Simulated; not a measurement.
# MgCdTe3: a trial structure relaxed

The task: take a trial cell of MgCdTe3 to zero force and stress.

Method: DFT PBE, scalar-relativistic, plane waves, PAW.

## (1) Starting point

The structure is cubic, space group Pm-3m (No. 221). Conventional cell: a = 5.157 Å, b = 5.157 Å, c = 5.157 Å, α = 90.00°, β = 90.00°, γ = 90.00°. Mg (site symmetry m-3m) is surrounded by 12 Te at 3.65 Å. Cd (site symmetry m-3m) has 6 Te at 2.58 Å as nearest neighbours. Te (site symmetry 4/mmm) has 2 Cd at 2.58 Å and 4 Mg at 3.65 Å as nearest neighbours.

Coordinates:

```xyz
5
Lattice="5.1574 0.0000 0.0000 0.0000 5.1574 0.0000 0.0000 0.0000 5.1574" Properties=species:S:1:pos:R:3 pbc="T T T"
Mg    0.0000    0.0000    0.0000
Cd    2.5787    2.5787    2.5787
Te    2.5787    0.0000    2.5787
Te    2.5787    2.5787    0.0000
Te    0.0000    2.5787    2.5787
```

The cell is invented: species swapped into a database cell of Lu3SnC (Pm-3m, No. 221), with Te on the Lu sites, Mg on the Sn sites and Cd on the C sites. Lengths come from tabulated atomic sizes and are only a guess.

## (2) Probe: one point on a coarse mesh

input.yaml reads:

```yaml
crystal:
  lattice:
    - [5.15741007, 0.0, 0.0]
    - [0.0, 5.15741007, 0.0]
    - [0.0, 0.0, 5.15741007]
  atoms:
    - { symbol: Mg, position: [0.0, 0.0, 0.0] }
    - { symbol: Cd, position: [0.5, 0.5, 0.5] }
    - { symbol: Te, position: [0.5, 0.0, 0.5] }
    - { symbol: Te, position: [0.5, 0.5, 0.0] }
    - { symbol: Te, position: [0.0, 0.5, 0.5] }
basis:
  ecutwfc: 420
kpoints:
  mp_grid: { grid: [4, 4, 4] }
hamiltonian:
  xc: pbe
scf:
  occupations: { method: gaussian, width: 0.1 }
  lower_state_search: "off"
output:
  forces: true
  stress: true
  eigenvalues: true
```

Launch:

```
> dft run input.yaml --threads 1 --pin off --max-ram 2560MiB --backend cpu --events-out ev --progress --plain --runs-dir out
```

The log of the run, cut to the lines that bear on the results:

```text
Warning: RAYON_NUM_THREADS=1 ignored (pool sized by the plan → 1); use --threads N
[...]
Pseudopotentials: kind: paw
Pseudopotential: Mg, paw, valence charge 10, recommended cutoff 420 eV (normal), Mg.paw
Pseudopotential: Cd, paw, valence charge 20, recommended cutoff 420 eV (normal), Cd.paw
Pseudopotential: Te, paw, valence charge 16, recommended cutoff 420 eV (normal), Te.paw
Functional definition: PBE
[...]
Crystal: 5 atoms, lattice volume = 137.181 Å³
Basis set: ecut = 420 eV, 2721 PW (Γ), exchange–correlation on 72×72×72 points (8 copies of the dense FFT grid, shifted against one another)
Bands: 47, of which v1, the nominal top of the filled ones, is band 39 counted from 1 (38 counted from 0)
Symmetry: 48 space group operations
Space group: Pm-3m (ITA 221), of the structure as read, at distance tolerance 5.2e-5 Å
k-points: 10 of 64
[...]
SCF iter   1: F=—  HF=-31114.713141 eV  |F-HF|=—  |Δ(HF+E_count)|=         —  Δρ=3.10e-3  dr2=4.44e-2  ethr=1.77e-3  ⟨swp⟩=7.8  Hψ=1995  notcnv=0  defer=3
[...]
SCF iter   7: F=-31114.698915 eV  HF=-31114.698915 eV  |F-HF|=6.50e-9  |Δ(HF+E_count)|=   8.58e-8  Δρ=5.30e-6  dr2=7.00e-8  ethr=1.28e-10  ⟨swp⟩=8.8  Hψ=2237  notcnv=0
[...]
SCF converged after 7 iterations
Free energy (F): -31114.698915 eV
[...]
E sigma→0 (E₀):  -31114.688620 eV
Entropy (-TS):   -0.020589 eV (-4.118 meV/atom)
Fermi energy:    9.884567 eV
[...]
--- Forces (eV/Å), atoms counted from 1 ---
  atom   1  Mg    -0.00000000     0.00000000     0.00000000
  atom   2  Cd     0.00000000     0.00000000     0.00000000
  atom   3  Te    -0.00000000    -0.00000000     0.00000000
  atom   4  Te    -0.00000000    -0.00000000     0.00000000
  atom   5  Te     0.00000000     0.00000000     0.00000000
[...]
--- Stress (GPa, compression-positive) ---
       15.270092      -0.000000       0.000000
       -0.000000      15.270092       0.000000
        0.000000       0.000000      15.270092
  P = ⅓ Tr σ = 15.2701 GPa (152.701 kbar)
--- Band table (eV; the first three rows and the last of 10) ---
[...]
```

Wall time 8.3 s (1 thread of Intel Xeon at 2.50GHz (Skylake/Cascade Lake), shared host); peak memory 0.42 GiB.

From the probe: pressure 15.3 GPa, largest force 0.00 eV/Å, gap on this mesh none (metal). A guess like this is first relaxed loosely on the coarse mesh.

## (3) Coarse relaxation

Changes to input.yaml since step 2:

```diff
@@ -24 +24,6 @@
   eigenvalues: true
+relax:
+  adjacent_minimum: "off"
+  f_tol: 0.04
+  max_steps: 70
+  cell: { stress_tol: 0.4 }
```

Launch:

```
> dft run input.yaml --threads 1 --pin off --max-ram 2560MiB --backend cpu --events-out ev --progress --plain --runs-dir out
```

The log of the run:

```text
Warning: RAYON_NUM_THREADS=1 ignored (pool sized by the plan → 1); use --threads N
Engine: dft, x86_64-unknown-linux-gnu
[... 5 set-up lines as earlier in the session ...]
  parameter kappa = 0.804
  parameter beta = 0.06672455060314922
  exchange = pbe_x(kappa = kappa, mu = beta*pi^2/3)
  correlation = pbe_c(beta = beta)
Crystal: 5 atoms, lattice volume = 137.181 Å³
Basis set: ecut = 420 eV, 2721 PW (Γ), exchange–correlation on 72×72×72 points (8 copies of the dense FFT grid, shifted against one another)
Bands: 47, of which v1, the nominal top of the filled ones, is band 39 counted from 1 (38 counted from 0)
[... 2 set-up lines as earlier in the session ...]
k-points: 10 of 64
Non-local potential: Mg, projectors of the file, l = 0: 3, l = 1: 2, l = 2: 1
Non-local potential: Cd, projectors of the file, l = 0: 3, l = 1: 2, l = 2: 2, l = 3: 1
Non-local potential: Te, projectors of the file, l = 0: 2, l = 1: 2, l = 2: 2, l = 3: 2
PAW form: soft (Blöchl's): semilocal exchange-correlation on the pseudo side does not see the compensation charge
PAW one-centre angular grid: Mg, 110 points (default); XC on 64 Gauss nodes
PAW one-centre angular grid: Cd, 590 points (default); XC on 64 Gauss nodes
PAW one-centre angular grid: Te, 590 points (default); XC on 64 Gauss nodes
Initial density: superposition of atomic densities (neutral atoms: chi_scale 0, normalization atom), corrected by the library's trained network
Initial wavefunctions: pseudopotential atomic-orbital guess
Functional: x = pbe(κ = 0.804, μ = 0.2195149727645171), c = pbe(β = 0.06672455060314922)
SCF iter   1: F=—  HF=-31114.713141 eV  |F-HF|=—  |Δ(HF+E_count)|=         —  Δρ=3.10e-3  dr2=4.44e-2  ethr=1.77e-3  ⟨swp⟩=7.8  Hψ=1995  notcnv=0  defer=3
preconditioner: auto → Resta (q_TF=auto, 2.483 Å⁻¹)  ε∞=4.0  [insulator: Δε(μ)=0.168 eV  Ē_g=10.280 eV  σ=0.100 eV  W_gap=0.74  n_scr=32 (ndim 8)  ℏωp=17.9 eV  f_vac=0.003  D(μ)=3.95/eV (n_scr^D=26)  ε∞_Penn≈4.0]
SCF iter   2: F=—  HF=-31114.702646 eV  |F-HF|=—  |Δ(HF+E_count)|=   1.05e-2  Δρ=1.62e-3  dr2=1.19e-2  ethr=5.69e-5  ⟨swp⟩=2.0  Hψ=727  notcnv=0  defer=11
SCF iter   3: F=—  HF=-31114.699163 eV  |F-HF|=—  |Δ(HF+E_count)|=   3.48e-3  Δρ=5.26e-4  dr2=4.49e-4  ethr=1.53e-5  ⟨swp⟩=2.0  Hψ=599  notcnv=0  defer=11
SCF iter   4: F=—  HF=-31114.699046 eV  |F-HF|=—  |Δ(HF+E_count)|=   1.17e-4  Δρ=1.67e-4  dr2=7.65e-5  ethr=5.75e-7  ⟨swp⟩=2.1  Hψ=819  notcnv=0  defer=11
SCF iter   5: F=—  HF=-31114.698917 eV  |F-HF|=—  |Δ(HF+E_count)|=   1.29e-4  Δρ=7.80e-5  dr2=1.10e-5  ethr=9.81e-8  ⟨swp⟩=2.1  Hψ=773  notcnv=0  defer=13
SCF iter   6: F=—  HF=-31114.698915 eV  |F-HF|=—  |Δ(HF+E_count)|=   2.26e-6  Δρ=2.65e-5  dr2=1.12e-6  ethr=1.41e-8  ⟨swp⟩=2.0  Hψ=825  notcnv=0  defer=13
SCF iter   7: F=-31114.698915 eV  HF=-31114.698915 eV  |F-HF|=6.54e-9  |Δ(HF+E_count)|=   8.67e-8  Δρ=5.30e-6  dr2=7.01e-8  ethr=1.28e-10  ⟨swp⟩=10.7  Hψ=2482  notcnv=0
SCF 1 converged in 7 iterations: F = -31114.698915 eV  dr2 = 7.01e-8
relax step   1: F+E_penalty+E_count = -31114.69891477 eV  Δ(F+E_penalty+E_count) = +0.000e0 eV  max|allowed force component| = 5.359e-29 eV/Å  Δτ_max = 0.0000 Å  P = +15.270 GPa  Ω = 137.181 Å³  (7 SCF iters, dr2 threshold 1.00e-7 eV, accepted)
Crystal: 5 atoms, lattice volume = 158.238 Å³
Basis set: ecut = 420 eV, 3071 PW (Γ), exchange–correlation on 72×72×72 points (8 copies of the dense FFT grid, shifted against one another)
Initial density: handed on by an earlier stage of this run
Initial wavefunctions: those handed on with the density
iter 1 solved again at ethr=3.77e-5 eV; its pass at ethr=3.10e-3 eV (dr2=2.94e-2 eV) is discarded
SCF iter   1: F=—  HF=-31115.937200 eV  |F-HF|=—  |Δ(HF+E_count)|=         —  Δρ=3.13e-3  dr2=2.97e-2  ethr=3.77e-5  ⟨swp⟩=2.0  Hψ=2744  notcnv=0
preconditioner: auto → Resta (q_TF=auto, 2.425 Å⁻¹)  ε∞=4.1  [insulator: Δε(μ)=0.141 eV  Ē_g=9.558 eV  σ=0.100 eV  W_gap=0.68  n_scr=32 (ndim 8)  ℏωp=16.7 eV  f_vac=0.006  D(μ)=5.18/eV (n_scr^D=32)  ε∞_Penn≈4.1]
SCF iter   2: F=—  HF=-31115.929431 eV  |F-HF|=—  |Δ(HF+E_count)|=   7.77e-3  Δρ=1.51e-3  dr2=7.39e-3  ethr=3.77e-5  ⟨swp⟩=2.0  Hψ=639  notcnv=0
SCF iter   3: F=—  HF=-31115.927176 eV  |F-HF|=—  |Δ(HF+E_count)|=   2.26e-3  Δρ=3.84e-4  dr2=3.15e-4  ethr=9.47e-6  ⟨swp⟩=2.0  Hψ=627  notcnv=0
SCF iter   4: F=—  HF=-31115.927175 eV  |F-HF|=—  |Δ(HF+E_count)|=   1.16e-6  Δρ=1.31e-4  dr2=3.55e-5  ethr=4.04e-7  ⟨swp⟩=2.1  Hψ=849  notcnv=0
SCF iter   5: F=—  HF=-31115.927176 eV  |F-HF|=—  |Δ(HF+E_count)|=   1.77e-6  Δρ=4.17e-5  dr2=2.31e-6  ethr=4.55e-8  ⟨swp⟩=2.0  Hψ=810  notcnv=0
SCF iter   6: F=-31115.927177 eV  HF=-31115.927177 eV  |F-HF|=9.08e-9  |Δ(HF+E_count)|=   2.69e-7  Δρ=9.64e-6  dr2=1.16e-7  ethr=6.41e-10  ⟨swp⟩=7.7  Hψ=2080  notcnv=0
SCF 2 converged in 6 iterations: F = -31115.927177 eV  dr2 = 1.16e-7
relax step   2: F+E_penalty+E_count = -31115.92717665 eV  Δ(F+E_penalty+E_count) = -1.228e0 eV  max|allowed force component| = 2.718e-29 eV/Å  Δτ_max = 0.0000 Å  P = +4.741 GPa  Ω = 158.238 Å³  energy of the carried Pulay correction = -3.743e-3 eV  (6 SCF iters, dr2 threshold 5.00e-7 eV, accepted)
Crystal: 5 atoms, lattice volume = 169.959 Å³
Basis set: ecut = 420 eV, 3287 PW (Γ), exchange–correlation on 72×72×72 points (8 copies of the dense FFT grid, shifted against one another)
iter 1 solved again at ethr=4.65e-6 eV; its pass at ethr=3.10e-3 eV (dr2=3.63e-3 eV) is discarded
SCF iter   1: F=—  HF=-31116.143711 eV  |F-HF|=—  |Δ(HF+E_count)|=         —  Δρ=1.26e-3  dr2=4.50e-3  ethr=4.65e-6  ⟨swp⟩=2.3  Hψ=2572  notcnv=0
preconditioner: auto → LDOS  [insulator: Δε(μ)=0.114 eV  Ē_g=9.190 eV  σ=0.100 eV  W_gap=0.58  n_scr=32 (ndim 8)  ℏωp=16.1 eV  f_vac=0.013  D(μ)=6.31/eV (n_scr^D=56)  ε∞_Penn≈4.1  β→1.0]
SCF iter   2: F=—  HF=-31116.142826 eV  |F-HF|=—  |Δ(HF+E_count)|=   8.85e-4  Δρ=9.34e-4  dr2=1.42e-3  ethr=4.65e-6  ⟨swp⟩=2.0  Hψ=901  notcnv=0
SCF iter   3: F=—  HF=-31116.142309 eV  |F-HF|=—  |Δ(HF+E_count)|=   5.17e-4  Δρ=2.75e-4  dr2=9.09e-5  ethr=1.82e-6  ⟨swp⟩=2.0  Hψ=849  notcnv=0
SCF iter   4: F=—  HF=-31116.142444 eV  |F-HF|=—  |Δ(HF+E_count)|=   1.35e-4  Δρ=4.42e-5  dr2=3.38e-6  ethr=1.17e-7  ⟨swp⟩=2.0  Hψ=813  notcnv=0
SCF iter   5: F=—  HF=-31116.142447 eV  |F-HF|=—  |Δ(HF+E_count)|=   2.29e-6  Δρ=1.53e-5  dr2=5.07e-7  ethr=6.41e-10  ⟨swp⟩=7.3  Hψ=2047  notcnv=0
SCF iter   6: F=-31116.142447 eV  HF=-31116.142447 eV  |F-HF|=6.52e-9  |Δ(HF+E_count)|=   1.65e-7  Δρ=1.99e-6  dr2=8.72e-9  ethr=6.41e-10  ⟨swp⟩=5.0  Hψ=1662  notcnv=0
SCF 3 converged in 6 iterations: F = -31116.142447 eV  dr2 = 8.72e-9
relax step   3: F+E_penalty+E_count = -31116.14244674 eV  Δ(F+E_penalty+E_count) = -2.153e-1 eV  max|allowed force component| = 2.564e-29 eV/Å  Δτ_max = 0.0000 Å  P = +1.402 GPa  Ω = 169.959 Å³  energy of the carried Pulay correction = -5.606e-3 eV  (6 SCF iters, dr2 threshold 5.00e-7 eV, accepted)
Crystal: 5 atoms, lattice volume = 178.086 Å³
Basis set: ecut = 420 eV, 3431 PW (Γ), exchange–correlation on 72×72×72 points (8 copies of the dense FFT grid, shifted against one another)
iter 1 solved again at ethr=1.52e-6 eV; its pass at ethr=3.10e-3 eV (dr2=1.18e-3 eV) is discarded
SCF iter   1: F=—  HF=-31116.167494 eV  |F-HF|=—  |Δ(HF+E_count)|=         —  Δρ=7.27e-4  dr2=1.50e-3  ethr=1.52e-6  ⟨swp⟩=2.7  Hψ=2598  notcnv=0
preconditioner: auto → LDOS  [insulator: Δε(μ)=0.096 eV  Ē_g=8.986 eV  σ=0.100 eV  W_gap=0.50  n_scr=32 (ndim 8)  ℏωp=15.7 eV  f_vac=0.016  D(μ)=7.23/eV (n_scr^D=56)  ε∞_Penn≈4.1  β→1.0]
SCF iter   2: F=—  HF=-31116.167218 eV  |F-HF|=—  |Δ(HF+E_count)|=   2.76e-4  Δρ=4.40e-4  dr2=3.36e-4  ethr=1.52e-6  ⟨swp⟩=2.0  Hψ=855  notcnv=0
SCF iter   3: F=—  HF=-31116.167388 eV  |F-HF|=—  |Δ(HF+E_count)|=   1.70e-4  Δρ=1.51e-4  dr2=2.91e-5  ethr=4.31e-7  ⟨swp⟩=2.0  Hψ=836  notcnv=0
SCF iter   4: F=—  HF=-31116.167383 eV  |F-HF|=—  |Δ(HF+E_count)|=   5.73e-6  Δρ=3.58e-5  dr2=2.38e-6  ethr=3.73e-8  ⟨swp⟩=2.0  Hψ=818  notcnv=0
SCF iter   5: F=-31116.167383 eV  HF=-31116.167383 eV  |F-HF|=6.85e-8  |Δ(HF+E_count)|=   5.76e-7  Δρ=1.16e-5  dr2=3.19e-7  ethr=6.41e-10  ⟨swp⟩=7.0  Hψ=2060  notcnv=0
SCF 4 converged in 5 iterations: F = -31116.167383 eV  dr2 = 3.19e-7
relax step   4: F+E_penalty+E_count = -31116.16738302 eV  Δ(F+E_penalty+E_count) = -2.494e-2 eV  max|allowed force component| = 2.093e-29 eV/Å  Δτ_max = 0.0000 Å  P = -0.305 GPa  Ω = 178.086 Å³  energy of the carried Pulay correction = -6.818e-3 eV  (5 SCF iters, dr2 threshold 5.00e-7 eV, accepted)
Basis set: ecut = 420 eV, 3431 PW (Γ), exchange–correlation on 80×80×80 points (8 copies of the dense FFT grid, shifted against one another)
Initial wavefunctions: pseudopotential atomic-orbital guess (no wavefunctions were taken with the density)
iter 1 solved again at ethr=3.50e-7 eV; its pass at ethr=3.10e-3 eV (dr2=2.73e-4 eV) is discarded
SCF iter   1: F=—  HF=-31116.173232 eV  |F-HF|=—  |Δ(HF+E_count)|=         —  Δρ=4.11e-4  dr2=1.48e-5  ethr=3.50e-7  ⟨swp⟩=4.0  Hψ=3118  notcnv=0
preconditioner: auto → LDOS  [metal: Δε(μ)=0.096 eV  Ē_g=8.973 eV  σ=0.100 eV  W_gap=0.50  n_scr=32 (ndim 8)  ℏωp=15.7 eV  f_vac=0.020  D(μ)=7.41/eV (n_scr^D=80)  β→1.0]
SCF iter   2: F=—  HF=-31116.177326 eV  |F-HF|=—  |Δ(HF+E_count)|=   4.09e-3  Δρ=5.47e-5  dr2=3.80e-6  ethr=1.90e-8  ⟨swp⟩=2.0  Hψ=857  notcnv=0
SCF iter   3: F=—  HF=-31116.177347 eV  |F-HF|=—  |Δ(HF+E_count)|=   2.11e-5  Δρ=2.93e-5  dr2=9.94e-7  ethr=4.87e-9  ⟨swp⟩=2.0  Hψ=844  notcnv=0
SCF iter   4: F=—  HF=-31116.177348 eV  |F-HF|=—  |Δ(HF+E_count)|=   7.51e-7  Δρ=4.91e-6  dr2=4.23e-8  ethr=1.27e-9  ⟨swp⟩=2.0  Hψ=798  notcnv=0
SCF iter   5: F=—  HF=-31116.177348 eV  |F-HF|=—  |Δ(HF+E_count)|=   4.44e-8  Δρ=1.87e-6  dr2=5.27e-9  ethr=5.42e-11  ⟨swp⟩=2.0  Hψ=847  notcnv=0
SCF iter   6: F=-31116.177348 eV  HF=-31116.177348 eV  |F-HF|=2.40e-10  |Δ(HF+E_count)|=  3.64e-10  Δρ=3.72e-7  dr2=3.33e-10  ethr=4.10e-12  ⟨swp⟩=6.3  Hψ=1706  notcnv=0
SCF 5 converged in 6 iterations: F = -31116.177348 eV  dr2 = 3.33e-10
relax step   5: F+E_penalty+E_count = -31116.17734793 eV  Δ(F+E_penalty+E_count) = -9.965e-3 eV  max|allowed force component| = 5.199e-29 eV/Å  Δτ_max = 0.0000 Å  P = -0.197 GPa  Ω = 178.086 Å³  stress off target by 1.97e-1 GPa  SCF on the basis re-selected at this cell (its energy is not comparable with the rows above)  (6 SCF iters)
basis re-selected at this cell: Δ(F+E_penalty+E_count) = -9.965e-3 eV, ΔP = +0.109 GPa vs the last step (what re-selecting the basis moved, of the pressure what is left beyond the Pulay correction that the steps carried, after the strain that the cell walked since its last selection, with what the two solves' SCF thresholds leave and, on support functions, any second-order correction that the steps lacked; it is no measure of the basis error at this ecutwfc). The dense FFT grid was sized anew with the basis: this SCF ran on 40×40×40 points, the steps before it on 36×36×36, so part of this shift can come from that change (see relax.cell in the input reference). This SCF's stress stands 1.97e-1 GPa from its target on what of the cell is left free (relax.cell.stress_tol is 4.00e-1 GPa) and its largest allowed force component is 5.20e-29 eV/Å (relax.f_tol is 4.00e-2 eV/Å): within both
SCF converged after 6 iterations
Free energy (F): -31116.177348 eV
Harris-Foulkes:  -31116.177348 eV  (|F-HF|=2.40e-10)
Internal energy: -31116.140297 eV  (E = F + TS)
E sigma→0 (E₀):  -31116.158822 eV
Entropy (-TS):   -0.037051 eV (-7.410 meV/atom)
Fermi energy:    6.366940 eV
--- Per-component energies (eV) ---
  E_band       = -1784.733371
  E_kinetic    = 1117.036139
  E_local      = -10941.141157  (includes V_loc(G=0)·N_el)
  E_nonlocal   = -802.032349
  E_hartree    = 5558.973892
  E_xc         = -574.634178
  E_vxc        = -566.179278  (∫ρ·V_xc dr)
  E_paw        = -18363.466571  (= ΣΔE_a)
  E_vpaw       = -1710.364779  (= ΣTr[D̂ρ^β])
  E_aug_tail   = -0.000610  (compensation charges beyond the density's cutoff)
  E_ewald      = -7110.875462
  E_smearing   = -0.037051  (= −TS)
  E_closure    = 0.000000  (closes the sum)
  Σ components = -31116.177348   (vs F -31116.177348, Δ=0.00e0)
--- Forces (eV/Å), atoms counted from 1 ---
  atom   1  Mg     0.00000000    -0.00000000     0.00000000
  atom   2  Cd    -0.00000000     0.00000000    -0.00000000
  atom   3  Te     0.00000000    -0.00000000    -0.00000000
  atom   4  Te    -0.00000000     0.00000000    -0.00000000
  atom   5  Te     0.00000000     0.00000000    -0.00000000
  max |Σ_I F_I| component: 5.56e-29 eV/Å
--- Stress (GPa, compression-positive) ---
       -0.196516       0.000000       0.000000
        0.000000      -0.196516      -0.000000
        0.000000      -0.000000      -0.196516
  P = ⅓ Tr σ = -0.1965 GPa (-1.965 kbar)
--- Band table (eV; the first three rows and the last of 10) ---
  k-point 0: bands = ["-96.2629", "-71.4794", "-57.3252", "-57.3252", "-57.3252", "-38.2348", "-38.2348", "-38.2348", "-30.0269", "-30.0238", "-30.0238", "-29.9954", "-29.9954", "-29.9954", "-29.9888", "-29.9888", "-29.9888", "-29.9365", "-29.9365", "-29.9365", "-29.9365", "-29.9365", "-29.9335", "-5.1662", "-4.2082", "-4.2082", "-2.1854", "-2.1854", "-2.1854", "-1.3651", "-1.3651", "2.6930", "2.6930", "2.6930", "5.0079", "5.7525", "5.7525", "5.7525", "6.0758", "6.0758", "6.0758", "6.7199", "10.7312", "10.7312", "11.3112", "11.3112", "11.3112"]
  k-point 1: bands = ["-96.2629", "-71.4794", "-57.3252", "-57.3252", "-57.3252", "-38.2348", "-38.2348", "-38.2348", "-30.0264", "-30.0238", "-30.0237", "-29.9954", "-29.9944", "-29.9944", "-29.9897", "-29.9897", "-29.9888", "-29.9365", "-29.9365", "-29.9365", "-29.9365", "-29.9362", "-29.9339", "-5.0129", "-4.2022", "-4.1658", "-2.1984", "-2.1984", "-2.1853", "-1.9051", "-1.3605", "2.8681", "2.8681", "2.9185", "4.6744", "5.4557", "5.4557", "5.4901", "5.9471", "6.0117", "6.0117", "8.4715", "9.8683", "10.6099", "10.6099", "11.6362", "11.6785"]
  k-point 2: bands = ["-96.2629", "-71.4794", "-57.3253", "-57.3252", "-57.3252", "-38.2348", "-38.2348", "-38.2348", "-30.0259", "-30.0238", "-30.0237", "-29.9954", "-29.9921", "-29.9921", "-29.9920", "-29.9920", "-29.9888", "-29.9365", "-29.9365", "-29.9365", "-29.9365", "-29.9355", "-29.9345", "-4.8365", "-4.1962", "-4.0841", "-2.4489", "-2.2113", "-2.2113", "-2.1852", "-1.3558", "3.0908", "3.0908", "3.4117", "3.7086", "5.0506", "5.0506", "5.2671", "6.0487", "6.0487", "7.2962", "8.5389", "10.2805", "10.2805", "10.3220", "11.9881", "12.2727"]
  k-point 9: bands = ["-96.2629", "-71.4794", "-57.3253", "-57.3253", "-57.3253", "-38.2348", "-38.2348", "-38.2348", "-30.0237", "-30.0237", "-30.0237", "-29.9925", "-29.9925", "-29.9925", "-29.9916", "-29.9916", "-29.9916", "-29.9375", "-29.9360", "-29.9360", "-29.9354", "-29.9354", "-29.9354", "-4.0022", "-4.0022", "-4.0022", "-2.6023", "-2.6023", "-2.2415", "-2.2415", "-2.2415", "0.0754", "3.5428", "3.5428", "3.5428", "5.2821", "7.0377", "7.0377", "7.0377", "7.1373", "7.1373", "10.4954", "10.4954", "10.4954", "11.4810", "11.4810", "11.4810"]
--- Relaxed structure (4 steps of the walk, 4 accepted, 1 SCFs on fresh bases) ---
  F+E_penalty+E_count = -31116.17734793 eV   max|allowed force component| = 5.199e-29 eV/Å   (the final SCF, on the basis selected at the relaxed cell)
  cell:  # Å, volume = 178.0865 Å³
    - [5.626137179989854, 1.3080274205629977e-33, -2.5679065925163143e-34]
    - [1.3080274205629977e-33, 5.626137179989854, 1.0271626370065257e-33]
    - [7.703719777548943e-34, 1.0271626370065257e-33, 5.626137179989854]
  atoms:
    - { symbol: Mg, position: [-1.0891698729734984e-36, -3.286959081168508e-36, -3.889892403710967e-36] }
    - { symbol: Cd, position: [0.5, 0.5, 0.5] }
    - { symbol: Te, position: [0.5, -2.7229246826519343e-37, 0.5] }
    - { symbol: Te, position: [0.5, 0.5, 3.8898924033100986e-37] }
    - { symbol: Te, position: [6.690614934756341e-36, 0.5, 0.5] }
```

Wall time 53 s (1 thread of Intel Xeon at 2.50GHz (Skylake/Cascade Lake), shared host); peak memory 0.47 GiB.

Step by step:

| step | energy from step 1 (eV/cell) | largest force component (eV/Å) | pressure (GPa) | volume (Å³) |
| --- | --- | --- | --- | --- |
| 1 | 0.0000 | 0.0000 | 15.27 | 137.18 |
| 2 | -1.2283 | 0.0000 | 4.74 | 158.24 |
| 3 | -1.4435 | 0.0000 | 1.40 | 169.96 |
| 4 | -1.4685 | 0.0000 | -0.31 | 178.09 |
| 5 | -1.4784 | 0.0000 | -0.20 | 178.09 |

Step 1 is the start. Step 5 repeats the geometry before it on a plane-wave basis chosen anew for that cell, so its energy need not be comparable with the rows above.

|  | before | after | change |
| --- | --- | --- | --- |
| a (Å) | 5.157 | 5.626 | +9.1 % |
| b (Å) | 5.157 | 5.626 | +9.1 % |
| c (Å) | 5.157 | 5.626 | +9.1 % |
| volume (Å³/atom) | 27.44 | 35.62 | +29.8 % |
| shortest distance (Å) | 2.579 | 2.813 | +9.1 % |
| space group (0.01 Å) | Pm-3m | Pm-3m | same |

Forces and stress were held to the start's 48 operations: a distortion of lower symmetry was not tested.

(Part 1 of 2 ends here.)
